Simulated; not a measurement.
**TeW: energy against volume**

Aim, for TeW: follow the energy without spin against volume.

Computed with an electronic-structure code (DFT PBE, scalar-relativistic, plane waves, PAW, unless a step's input says otherwise).

2 further runs of the same task are left out: 2 set aside as unsound or not needed.

## Step 1: The starting structure

Symmetry: F-43m, No. 216, cubic system. Conventional cell: a = 6.124 Å, b = 6.124 Å, c = 6.124 Å, α = 90.00°, β = 90.00°, γ = 90.00°. W (site symmetry -43m) is surrounded by 4 Te at 2.65 Å. Te (site symmetry -43m) is surrounded by 4 W at 2.65 Å.

Coordinates:

```cif
data_structure
_symmetry_space_group_name_H-M 'F-43m'
_symmetry_Int_Tables_number 216
_cell_length_a 6.1237
_cell_length_b 6.1237
_cell_length_c 6.1237
_cell_angle_alpha 90.000
_cell_angle_beta 90.000
_cell_angle_gamma 90.000
_cell_volume 229.63
loop_
_atom_site_label
_atom_site_type_symbol
_atom_site_symmetry_multiplicity
_atom_site_Wyckoff_symbol
_atom_site_fract_x
_atom_site_fract_y
_atom_site_fract_z
_atom_site_occupancy
W1 W 4 a 0.00000 0.00000 0.00000 1
Te1 Te 4 d 0.25000 0.25000 0.75000 1
```

This cell was relaxed beforehand with the same method: volume 28.70 Å³/atom, gap on the mesh none (metal), site moments up to 0.9 μB.

The structure is invented: a known structure type filled with these elements, not a reported compound.

## Step 2: V/V0 = 0.8, start: no spin polarisation

Input file input.yaml:

```yaml
crystal:
  lattice:
    - [0.0, 2.8423509041, 2.8423509041]
    - [2.8423509041, 0.0, 2.8423509041]
    - [2.8423509041, 2.8423509041, 0.0]
  atoms:
    - { symbol: W, position: [0.0, 0.0, 0.0] }
    - { symbol: Te, position: [0.25, 0.25, 0.25] }
basis:
  ecutwfc: 420
kpoints:
  mp_grid: { grid: [12, 12, 12] }
hamiltonian:
  xc: pbe
scf:
  occupations: { method: gaussian, width: 0.1 }
  lower_state_search: "off"
output:
  forces: true
  stress: true
  eigenvalues: true
  write_density: true
  write_potential: true
  elf: true
  volumetric_format: npy
```

Started as:

```sh
> dft run input.yaml --threads 1 --pin off --max-ram 2560MiB --backend cpu --events-out ev --progress --plain --runs-dir out
```

Log, cut to the lines that bear on the results:

```text
Warning: RAYON_NUM_THREADS=1 ignored (pool sized by the plan → 1); use --threads N
[...]
Pseudopotentials: kind: paw
Pseudopotential: W, paw, valence charge 14, recommended cutoff 420 eV (normal), W.paw
Pseudopotential: Te, paw, valence charge 16, recommended cutoff 420 eV (normal), Te.paw
Functional definition: PBE
[...]
Crystal: 2 atoms, lattice volume = 45.926 Å³
Basis set: ecut = 420 eV, 893 PW (Γ), exchange–correlation on 54×54×54 points (8 copies of the dense FFT grid, shifted against one another)
Bands: 19, of which v1, the nominal top of the filled ones, is band 15 counted from 1 (14 counted from 0)
Symmetry: 24 space group operations
Space group: F-43m (ITA 216), of the structure as read, at distance tolerance 3.6e-5 Å
k-points: 72 of 1728 (time reversal used)
[...]
SCF iter   1: F=—  HF=-17360.894658 eV  |F-HF|=—  |Δ(HF+E_count)|=         —  Δρ=6.71e-3  dr2=2.27e-2  ethr=1.77e-3  ⟨swp⟩=5.9  Hψ=7858  notcnv=0
[...]
SCF iter   7: F=-17360.889706 eV  HF=-17360.889706 eV  |F-HF|=3.00e-8  |Δ(HF+E_count)|=   6.10e-7  Δρ=6.95e-6  dr2=3.19e-8  ethr=3.33e-10  ⟨swp⟩=11.0  Hψ=9794  notcnv=0
[...]
SCF converged after 7 iterations
Free energy (F): -17360.889706 eV
[...]
E sigma→0 (E₀):  -17360.881610 eV
Entropy (-TS):   -0.016192 eV (-8.096 meV/atom)
Fermi energy:    14.589304 eV
[...]
--- Forces (eV/Å), atoms counted from 1 ---
  atom   1  W      0.00000000     0.00000000     0.00000000
  atom   2  Te    -0.00000000     0.00000000    -0.00000000
[...]
--- Stress (GPa, compression-positive) ---
       32.192350       0.000000       0.000000
        0.000000      32.192350      -0.000000
        0.000000      -0.000000      32.192350
  P = ⅓ Tr σ = 32.1923 GPa (321.923 kbar)
--- Band table (eV; the first three rows and the last of 72) ---
  k-point 0: bands = ["-58.6558", "-23.5371", "-23.5371", "-23.5371", "-22.8343", "-22.8343", "-22.4360", "-22.4360", "-22.4360", "0.7424", "9.9610", "9.9610", "9.9610", "14.1526", "14.1526", "17.1360", "20.2744", "20.2744", "20.2744"]
[...]
```

Run time: 6.2 s. Hardware: 1 thread of Intel Xeon Platinum 8488C (Sapphire Rapids), shared host; peak memory 0.41 GiB.

Axes a, b and c in the maps are those of this run's conventional cell (a, b, c = 5.685, 5.685, 5.685 Å).

Density in a lattice plane of the grid's cell (edges 5.68 and 5.68 Å, at 0.000 of the third edge), which holds W.

Values in e/Å³, 12 rows by 12 columns:
```
4.78 3.02 0.56 0.21 0.10 0.05 0.04 0.05 0.10 0.21 0.56 3.02
0.90 0.56 0.31 0.22 0.15 0.10 0.08 0.10 0.15 0.22 0.31 0.56
0.20 0.21 0.22 0.23 0.22 0.21 0.20 0.21 0.22 0.23 0.22 0.21
0.08 0.10 0.15 0.22 0.31 0.56 0.90 0.56 0.31 0.22 0.15 0.10
0.04 0.05 0.10 0.21 0.56 3.02 4.78 3.02 0.56 0.21 0.10 0.05
0.03 0.04 0.08 0.20 0.90 4.78 3.60 4.78 0.90 0.20 0.08 0.04
0.04 0.05 0.10 0.21 0.56 3.02 4.78 3.02 0.56 0.21 0.10 0.05
0.08 0.10 0.15 0.22 0.31 0.56 0.90 0.56 0.31 0.22 0.15 0.10
0.20 0.21 0.22 0.23 0.22 0.21 0.20 0.21 0.22 0.23 0.22 0.21
0.90 0.56 0.31 0.22 0.15 0.10 0.08 0.10 0.15 0.22 0.31 0.56
4.78 3.02 0.56 0.21 0.10 0.05 0.04 0.05 0.10 0.21 0.56 3.02
3.60 4.78 0.90 0.20 0.08 0.04 0.03 0.04 0.08 0.20 0.90 4.78
```
Columns run along the first of these edges and rows up along the second, over one cell in 12 and 12 even steps from the bottom left corner. Atoms in the plane (fractional): W at (0.00, 0.00), W at (0.50, 0.50).

ELF in the same plane.

Ten even steps from ' ' (0.00) to '@' (0.72):
```
==**@@%%==------::..          ..::------==##@@**
@@@@%%++----====--::..      ..::--====----++%%@@
##**==--==++++++==--::......::--==++++++==--==**
------==++******++==----::----==++******++==----
----==++****##****++==------==++****##****++==--
::----==++******++==----------==++******++==----
....::--==++++++==--==**##**==--==++++++==--::..
    ..::--====----++%%@@@@@@%%++----====--::..  
      ..::------==%%@@**==**@@##==------::..    
      ..::------++@@%%--  --%%@@++------::..    
      ..::------==##@@**==**@@%%==------::..    
    ..::--====----++%%@@@@@@%%++----====--::..  
....::--==++++++==--==**##**==--==++++++==--::..
::----==++******++==----------==++******++==----
----==++****##****++==------==++****##****++==--
------==++******++==----::----==++******++==----
##**==--==++++++==--::......::--==++++++==--==**
@@@@%%++----====--::..      ..::--====----++%%@@
==**@@##==------::..          ..::------==%%@@**
  --%%@@++------::..          ..::------++@@%%--
```
Columns run along the first of these edges and rows up along the second, over one cell in 24 and 20 even steps from the bottom left corner. Atoms in the plane (fractional): W at (0.00, 0.00), W at (0.50, 0.50).

Both are smooth fields of the valence electrons: close to the nuclei they are not physical.

Maxima of ELF outside the ion cores: 0.59 on the Te–W line, 1.1 Å from Te.

Result: -8680.4408 eV/atom at zero smearing, pressure 32.19 GPa and no gap on the mesh.

## Step 3: V/V0 = 0.86, start: no spin polarisation

Input file input.yaml:

```yaml
crystal:
  lattice:
    - [0.0, 2.9117037183, 2.9117037183]
    - [2.9117037183, 0.0, 2.9117037183]
    - [2.9117037183, 2.9117037183, 0.0]
  atoms:
    - { symbol: W, position: [0.0, 0.0, 0.0] }
    - { symbol: Te, position: [0.25, 0.25, 0.25] }
basis:
  ecutwfc: 420
kpoints:
  mp_grid: { grid: [12, 12, 12] }
hamiltonian:
  xc: pbe
scf:
  occupations: { method: gaussian, width: 0.1 }
  lower_state_search: "off"
output:
  forces: true
  stress: true
  eigenvalues: true
```

Started as:

```sh
> dft run input.yaml --threads 1 --pin off --max-ram 2560MiB --backend cpu --events-out ev --progress --plain --runs-dir out
```

Log, cut to the lines that bear on the results:

```text
[...]
SCF converged after 7 iterations
Free energy (F): -17361.421247 eV
[...]
E sigma→0 (E₀):  -17361.412130 eV
Entropy (-TS):   -0.018234 eV (-9.117 meV/atom)
Fermi energy:    13.330621 eV
[...]
--- Forces (eV/Å), atoms counted from 1 ---
  atom   1  W      0.00000000     0.00000000     0.00000000
  atom   2  Te    -0.00000000     0.00000000     0.00000000
[...]
--- Stress (GPa, compression-positive) ---
       18.053575      -0.000000       0.000000
        0.000000      18.053575      -0.000000
        0.000000      -0.000000      18.053575
  P = ⅓ Tr σ = 18.0536 GPa (180.536 kbar)
--- Band table (eV; the first three rows and the last of 72) ---
  k-point 0: bands = ["-60.0695", "-24.7495", "-24.7495", "-24.7495", "-24.0598", "-24.0598", "-23.8026", "-23.8026", "-23.8026", "-0.1657", "8.9188", "8.9188", "8.9188", "12.9441", "12.9441", "15.5237", "18.6792", "18.6792", "18.6792"]
[...]
```

Run time: 4.5 s. Hardware: 1 thread of Intel Xeon Platinum 8488C (Sapphire Rapids), shared host; peak memory 0.41 GiB.

Read-out: -8680.7061 eV/atom at zero smearing, pressure 18.05 GPa and no gap on the mesh.

## Step 4: V/V0 = 0.92, start: no spin polarisation

input.yaml: that of step 3 with these lines changed.

```diff
@@ -2,5 +2,5 @@
   lattice:
-    - [0.0, 2.9117037183, 2.9117037183]
-    - [2.9117037183, 0.0, 2.9117037183]
-    - [2.9117037183, 2.9117037183, 0.0]
+    - [0.0, 2.9779013487, 2.9779013487]
+    - [2.9779013487, 0.0, 2.9779013487]
+    - [2.9779013487, 2.9779013487, 0.0]
   atoms:
```

Started as:

```sh
> dft run input.yaml --threads 1 --pin off --max-ram 2560MiB --backend cpu --events-out ev --progress --plain --runs-dir out
```

Log, cut to the lines that bear on the results:

```text
[...]
SCF converged after 7 iterations
Free energy (F): -17361.694862 eV
[...]
E sigma→0 (E₀):  -17361.684818 eV
Entropy (-TS):   -0.020087 eV (-10.043 meV/atom)
Fermi energy:    12.228582 eV
[...]
--- Forces (eV/Å), atoms counted from 1 ---
  atom   1  W      0.00000000     0.00000000    -0.00000000
  atom   2  Te    -0.00000000     0.00000000    -0.00000000
[...]
--- Stress (GPa, compression-positive) ---
        7.964229      -0.000000       0.000000
        0.000000       7.964229      -0.000000
        0.000000      -0.000000       7.964229
  P = ⅓ Tr σ = 7.9642 GPa (79.642 kbar)
--- Band table (eV; the first three rows and the last of 72) ---
  k-point 0: bands = ["-61.3104", "-25.8460", "-25.8460", "-25.8460", "-25.1434", "-25.1434", "-24.9819", "-24.9819", "-24.9819", "-0.9590", "8.0115", "8.0115", "8.0115", "11.8840", "11.8840", "14.0940", "17.2260", "17.2260", "17.2260"]
[...]
```

Run time: 4.8 s. Hardware: 1 thread of Intel Xeon Platinum 8488C (Sapphire Rapids), shared host; peak memory 0.42 GiB.

This run gives -8680.8424 eV/atom at zero smearing, pressure 7.96 GPa and no gap on the mesh.

## Step 5: V/V0 = 0.96, start: no spin polarisation

input.yaml: that of step 4 with these lines changed.

```diff
@@ -2,5 +2,5 @@
   lattice:
-    - [0.0, 2.9779013487, 2.9779013487]
-    - [2.9779013487, 0.0, 2.9779013487]
-    - [2.9779013487, 2.9779013487, 0.0]
+    - [0.0, 3.0204485448, 3.0204485448]
+    - [3.0204485448, 0.0, 3.0204485448]
+    - [3.0204485448, 3.0204485448, 0.0]
   atoms:
```

Started as:

```sh
> dft run input.yaml --threads 1 --pin off --max-ram 2560MiB --backend cpu --events-out ev --progress --plain --runs-dir out
```

Log, cut to the lines that bear on the results:

```text
Warning: RAYON_NUM_THREADS=1 ignored (pool sized by the plan → 1); use --threads N
[...]
[... 4 set-up lines as earlier in the session ...]
[...]
Crystal: 2 atoms, lattice volume = 55.112 Å³
Basis set: ecut = 420 eV, 1067 PW (Γ), exchange–correlation on 60×60×60 points (8 copies of the dense FFT grid, shifted against one another)
Bands: 19, of which v1, the nominal top of the filled ones, is band 15 counted from 1 (14 counted from 0)
[... 1 set-up line as earlier in the session ...]
Space group: F-43m (ITA 216), of the structure as read, at distance tolerance 3.8e-5 Å
k-points: 72 of 1728 (time reversal used)
[...]
SCF iter   1: F=—  HF=-17361.771243 eV  |F-HF|=—  |Δ(HF+E_count)|=         —  Δρ=4.48e-3  dr2=5.41e-3  ethr=1.77e-3  ⟨swp⟩=5.8  Hψ=7562  notcnv=0
[...]
SCF iter   6: F=-17361.771325 eV  HF=-17361.771325 eV  |F-HF|=1.11e-9  |Δ(HF+E_count)|=   1.72e-8  Δρ=3.30e-6  dr2=4.96e-9  ethr=3.01e-10  ⟨swp⟩=3.4  Hψ=5704  notcnv=0
[...]
SCF converged after 6 iterations
Free energy (F): -17361.771325 eV
[...]
E sigma→0 (E₀):  -17361.760646 eV
Entropy (-TS):   -0.021359 eV (-10.679 meV/atom)
Fermi energy:    11.567313 eV
[...]
--- Forces (eV/Å), atoms counted from 1 ---
  atom   1  W      0.00000000     0.00000000    -0.00000000
  atom   2  Te    -0.00000000     0.00000000    -0.00000000
[...]
--- Stress (GPa, compression-positive) ---
        2.895383       0.000000       0.000000
        0.000000       2.895383      -0.000000
        0.000000      -0.000000       2.895383
  P = ⅓ Tr σ = 2.8954 GPa (28.954 kbar)
--- Band table (eV; the first three rows and the last of 72) ---
  k-point 0: bands = ["-62.0553", "-26.5196", "-26.5196", "-26.5196", "-25.7977", "-25.7977", "-25.6805", "-25.6805", "-25.6805", "-1.4351", "7.4696", "7.4696", "7.4696", "11.2467", "11.2467", "13.2278", "16.3264", "16.3264", "16.3264"]
[...]
```

Wall time 5.2 s (1 thread of Intel Xeon Platinum 8488C (Sapphire Rapids), shared host); peak memory 0.42 GiB.

This run gives -8680.8803 eV/atom at zero smearing, pressure 2.90 GPa and no gap on the mesh.

## Step 6: V/V0 = 1, start: no spin polarisation

input.yaml: that of step 5 with these lines changed.

```diff
@@ -2,5 +2,5 @@
   lattice:
-    - [0.0, 3.0204485448, 3.0204485448]
-    - [3.0204485448, 0.0, 3.0204485448]
-    - [3.0204485448, 3.0204485448, 0.0]
+    - [0.0, 3.0618296945, 3.0618296945]
+    - [3.0618296945, 0.0, 3.0618296945]
+    - [3.0618296945, 3.0618296945, 0.0]
   atoms:
@@ -21 +21,5 @@
   eigenvalues: true
+  write_density: true
+  write_potential: true
+  elf: true
+  volumetric_format: npy
```

Started as:

```sh
> dft run input.yaml --threads 1 --pin off --max-ram 2560MiB --backend cpu --events-out ev --progress --plain --runs-dir out
```

Log, cut to the lines that bear on the results:

```text
Warning: RAYON_NUM_THREADS=1 ignored (pool sized by the plan → 1); use --threads N
[...]
[... 4 set-up lines as earlier in the session ...]
[...]
Crystal: 2 atoms, lattice volume = 57.408 Å³
Basis set: ecut = 420 eV, 1139 PW (Γ), exchange–correlation on 60×60×60 points (8 copies of the dense FFT grid, shifted against one another)
Bands: 19, of which v1, the nominal top of the filled ones, is band 15 counted from 1 (14 counted from 0)
[... 1 set-up line as earlier in the session ...]
Space group: F-43m (ITA 216), of the structure as read, at distance tolerance 3.9e-5 Å
k-points: 72 of 1728 (time reversal used)
[...]
SCF iter   1: F=—  HF=-17361.782162 eV  |F-HF|=—  |Δ(HF+E_count)|=         —  Δρ=4.16e-3  dr2=4.26e-3  ethr=1.77e-3  ⟨swp⟩=5.9  Hψ=7581  notcnv=0
[...]
SCF iter   6: F=-17361.782744 eV  HF=-17361.782744 eV  |F-HF|=2.64e-8  |Δ(HF+E_count)|=   6.00e-8  Δρ=5.58e-6  dr2=3.36e-8  ethr=3.33e-10  ⟨swp⟩=10.2  Hψ=10061  notcnv=0
[...]
SCF converged after 6 iterations
Free energy (F): -17361.782744 eV
[...]
E sigma→0 (E₀):  -17361.771383 eV
Entropy (-TS):   -0.022721 eV (-11.361 meV/atom)
Fermi energy:    10.956787 eV
[...]
--- Forces (eV/Å), atoms counted from 1 ---
  atom   1  W      0.00000000    -0.00000000    -0.00000000
  atom   2  Te    -0.00000000     0.00000000    -0.00000000
[...]
--- Stress (GPa, compression-positive) ---
       -1.149079      -0.000000       0.000000
       -0.000000      -1.149079      -0.000000
        0.000000      -0.000000      -1.149079
  P = ⅓ Tr σ = -1.1491 GPa (-11.491 kbar)
--- Band table (eV; the first three rows and the last of 72) ---
  k-point 0: bands = ["-62.7423", "-27.1509", "-27.1509", "-27.1509", "-26.4041", "-26.4041", "-26.3194", "-26.3194", "-26.3194", "-1.8751", "6.9711", "6.9711", "6.9711", "10.6576", "10.6576", "12.4231", "15.4790", "15.4790", "15.4790"]
[...]
```

Run time: 7.5 s. Hardware: 1 thread of Intel Xeon Platinum 8488C (Sapphire Rapids), shared host; peak memory 0.43 GiB.

Axes a, b and c in the maps are those of this run's conventional cell (a, b, c = 6.124, 6.124, 6.124 Å).

Density in a lattice plane of the grid's cell (edges 6.12 and 6.12 Å, at 0.000 of the third edge), which holds W.

Ten even steps from ' ' (0.02 e/Å³) to '@' (5.03 e/Å³):
```
@@@@##--..                              ..--##@@
##**--..                                  ..--**
::....                                      ....
                                                
                                                
                                                
                    ....::....                  
                  ..--**##**--..                
                ..--##@@@@@@##--..              
                ..==@@@@##@@@@==..              
                ..--##@@@@@@##--..              
                  ..--**##**--..                
                    ....::....                  
                                                
                                                
                                                
::....                                      ....
##**--..                                  ..--**
@@@@##--..                              ..--##@@
##@@@@==..                              ..==@@@@
```
Columns run along the first of these edges and rows up along the second, over one cell in 24 and 20 even steps from the bottom left corner. Atoms in the plane (fractional): W at (0.00, 0.00), W at (0.50, 0.50).

ELF in the same plane.

Values, 12 rows by 12 columns:
```
0.67 0.61 0.25 0.29 0.17 0.06 0.03 0.06 0.17 0.29 0.25 0.61
0.37 0.25 0.33 0.42 0.31 0.17 0.12 0.17 0.31 0.42 0.33 0.25
0.25 0.29 0.42 0.48 0.42 0.29 0.25 0.29 0.42 0.48 0.42 0.29
0.12 0.17 0.31 0.42 0.33 0.25 0.37 0.25 0.33 0.42 0.31 0.17
0.03 0.06 0.17 0.29 0.25 0.61 0.67 0.61 0.25 0.29 0.17 0.06
0.01 0.03 0.12 0.25 0.37 0.67 0.00 0.67 0.37 0.25 0.12 0.03
0.03 0.06 0.17 0.29 0.25 0.61 0.67 0.61 0.25 0.29 0.17 0.06
0.12 0.17 0.31 0.42 0.33 0.25 0.37 0.25 0.33 0.42 0.31 0.17
0.25 0.29 0.42 0.48 0.42 0.29 0.25 0.29 0.42 0.48 0.42 0.29
0.37 0.25 0.33 0.42 0.31 0.17 0.12 0.17 0.31 0.42 0.33 0.25
0.67 0.61 0.25 0.29 0.17 0.06 0.03 0.06 0.17 0.29 0.25 0.61
0.00 0.67 0.37 0.25 0.12 0.03 0.01 0.03 0.12 0.25 0.37 0.67
```
Columns run along the first of these edges and rows up along the second, over one cell in 12 and 12 even steps from the bottom left corner. Atoms in the plane (fractional): W at (0.00, 0.00), W at (0.50, 0.50).

Both are smooth fields of the valence electrons: close to the nuclei they are not physical.

The highest ELF values outside the cores: 0.66 on the Te–W line, 1.2 Å from Te.

Read-out: -8680.8857 eV/atom at zero smearing, pressure -1.15 GPa and no gap on the mesh.

## Step 7: V/V0 = 1.04, start: no spin polarisation

Input file input.yaml:

```yaml
crystal:
  lattice:
    - [0.0, 3.1021215479, 3.1021215479]
    - [3.1021215479, 0.0, 3.1021215479]
    - [3.1021215479, 3.1021215479, 0.0]
  atoms:
    - { symbol: W, position: [0.0, 0.0, 0.0] }
    - { symbol: Te, position: [0.25, 0.25, 0.25] }
basis:
  ecutwfc: 420
kpoints:
  mp_grid: { grid: [12, 12, 12] }
hamiltonian:
  xc: pbe
scf:
  occupations: { method: gaussian, width: 0.1 }
  lower_state_search: "off"
output:
  forces: true
  stress: true
  eigenvalues: true
```

Started as:

```sh
> dft run input.yaml --threads 1 --pin off --max-ram 2560MiB --backend cpu --events-out ev --progress --plain --runs-dir out
```

Log, cut to the lines that bear on the results:

```text
[...]
SCF converged after 6 iterations
Free energy (F): -17361.742325 eV
[...]
E sigma→0 (E₀):  -17361.730238 eV
Entropy (-TS):   -0.024175 eV (-12.087 meV/atom)
Fermi energy:    10.391217 eV
[...]
--- Forces (eV/Å), atoms counted from 1 ---
  atom   1  W      0.00000000    -0.00000000     0.00000000
  atom   2  Te    -0.00000000     0.00000000    -0.00000000
[...]
--- Stress (GPa, compression-positive) ---
       -4.367534      -0.000000       0.000000
        0.000000      -4.367534      -0.000000
        0.000000      -0.000000      -4.367534
  P = ⅓ Tr σ = -4.3675 GPa (-43.675 kbar)
--- Band table (eV; the first three rows and the last of 72) ---
  k-point 0: bands = ["-63.3778", "-27.7426", "-27.7426", "-27.7426", "-26.9668", "-26.9668", "-26.9056", "-26.9056", "-26.9056", "-2.2832", "6.5113", "6.5113", "6.5113", "10.1112", "10.1112", "11.6739", "14.6823", "14.6823", "14.6823"]
[...]
```

It took 5.8 s on 1 thread of Intel Xeon Platinum 8488C (Sapphire Rapids), shared host; peak memory 0.43 GiB.

Result: -8680.8651 eV/atom at zero smearing, pressure -4.37 GPa and no gap on the mesh.

(Part 1 of 2 ends here.)
